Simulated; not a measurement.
# CH4ClNSi: an energy map over bond length Si2–H5 and angle H5–Si2–N4

A grid of calculations on CH4ClNSi, SMILES Cl[SiH]1CN1, to see where the energy is lowest and how it rises around there.

Program: an electronic-structure code. Level of theory: RKS PBE-D4/def2-TZVP. These are calculated values, not measurements.

### Step 1. The starting structure

8 atoms, charge 0, spin multiplicity 1.

Atoms are counted from 1 here; the program's logs count them from 0.

Bond lengths: Cl1–Si2 2.081 Å, Si2–C3 1.854 Å, Si2–N4 1.720 Å, Si2–H5 1.489 Å, C3–N4 1.502 Å, C3–H6 1.108 Å, C3–H7 1.111 Å, N4–H8 1.023 Å. Angles: Cl1–Si2–C3 117.4°, Cl1–Si2–N4 121.6°, Cl1–Si2–H5 108.7°, C3–Si2–N4 49.5°, C3–Si2–H5 129.4°, N4–Si2–H5 119.1°, Si2–C3–N4 60.6°, Si2–C3–H6 125.4°, Si2–C3–H7 115.6°, N4–C3–H6 115.4°, N4–C3–H7 117.8°, H6–C3–H7 112.5°, Si2–N4–C3 69.9°, Si2–N4–H8 133.9°, C3–N4–H8 120.4°.

Coordinates:

```mol
CH4ClNSi
  3D, bonds by distance, orders not assigned

  8  8  0  0  0  0  0  0  0  0999 V2000
   -2.3018    1.0931   -0.4000 Cl  0  0
   -0.3066    0.5810   -0.6930 Si  0  0
    0.6323   -0.0626    0.7710 C   0  0
    0.2770   -0.9996   -0.3483 N   0  0
    0.1958    1.2917   -1.9012 H   0  0
    1.7173    0.0752    0.9486 H   0  0
    0.0542   -0.1407    1.7162 H   0  0
   -0.1759   -1.8955   -0.1489 H   0  0
  1  2  8  0
  2  3  8  0
  2  4  8  0
  2  5  8  0
  3  4  8  0
  3  6  8  0
  3  7  8  0
  4  8  8  0
M  END
```

This geometry comes from a loose relaxation at PBE in a small basis, which is not shown.

### Step 3. The grid

First coordinate, bond length Si2–H5: 11 values from 1.274 to 2.074 Å. Second coordinate, angle H5–Si2–N4: 11 values from 83.4 to 153.4 °.

Nothing else is relaxed (all other coordinates rigid). Energies count from the relaxed molecule at the same level. Points are written as (first, second).

(The set-up runs are not shown.)

### Step 4. Grid point (1.354 Å, 125.4°)

Input file input.yaml:

```yaml
crystal:
  periodic: [false, false, false]
  atoms:
    - { symbol: Cl, position_ang: [-2.289238, 1.057812, -0.414816] }
    - { symbol: Si, position_ang: [-0.303778, 0.570355, -0.68006] }
    - { symbol: C, position_ang: [0.635355, -0.047934, 0.768497] }
    - { symbol: "N", position_ang: [0.290988, -1.005169, -0.367127] }
    - { symbol: H, position_ang: [0.061608, 1.354068, -1.721983] }
    - { symbol: H, position_ang: [1.709746, 0.083425, 0.931376] }
    - { symbol: H, position_ang: [0.067413, -0.158118, 1.701059] }
    - { symbol: H, position_ang: [-0.22267, -1.849592, -0.124868] }
basis:
  gaussian: { orbitals: def2-TZVP }
hamiltonian:
  xc: pbe
  dispersion: d4
output:
  forces: true
```

Launch:

```
> dft run input.yaml --threads 1 --pin off --max-ram 2560MiB --backend cpu --events-out ev --progress --plain --runs-dir out
```

The session goes on with these runs: the other points that were computed.

Q: Predict the outcome of this session. Wanted: lowest point; highest computed point; dipole moment; largest force on an atom.

**Answer**, as computed:

```
                       quantity                                                                             value
                   lowest point                                                       (1.514 Å, 118.4°), 0.009 eV
         highest computed point                                       (2.074 Å, 153.4°), 2.05 eV above the lowest
              dipole moment (D)  0.39 at (1.274 Å, 111.4°) to 1.43 at (2.074 Å, 153.4°); 0.60 at the lowest point
largest force on an atom (eV/Å)   0.53 at (1.514 Å, 118.4°) to 6.52 at (1.274 Å, 83.4°); 0.53 at the lowest point
        time for the whole task                                                  8.6 min on 1 thread, shared host
```

The lowest computed point is at (1.514 Å, 118.4°), 0.009 eV from the relaxed molecule at the same level. The grid is coarse, so the lowest point of the scanned range may lie between grid points; coordinates that were held can hide deeper minima. No other kind of well shows on this grid. The highest computed point, (2.074 Å, 153.4°), lies 2.05 eV above the lowest. Round the minimum the two coordinates are nearly uncoupled.

Hardware used for the timed run behind this: one thread of Arm Neoverse V2. The machine was shared, and the program was a development build.
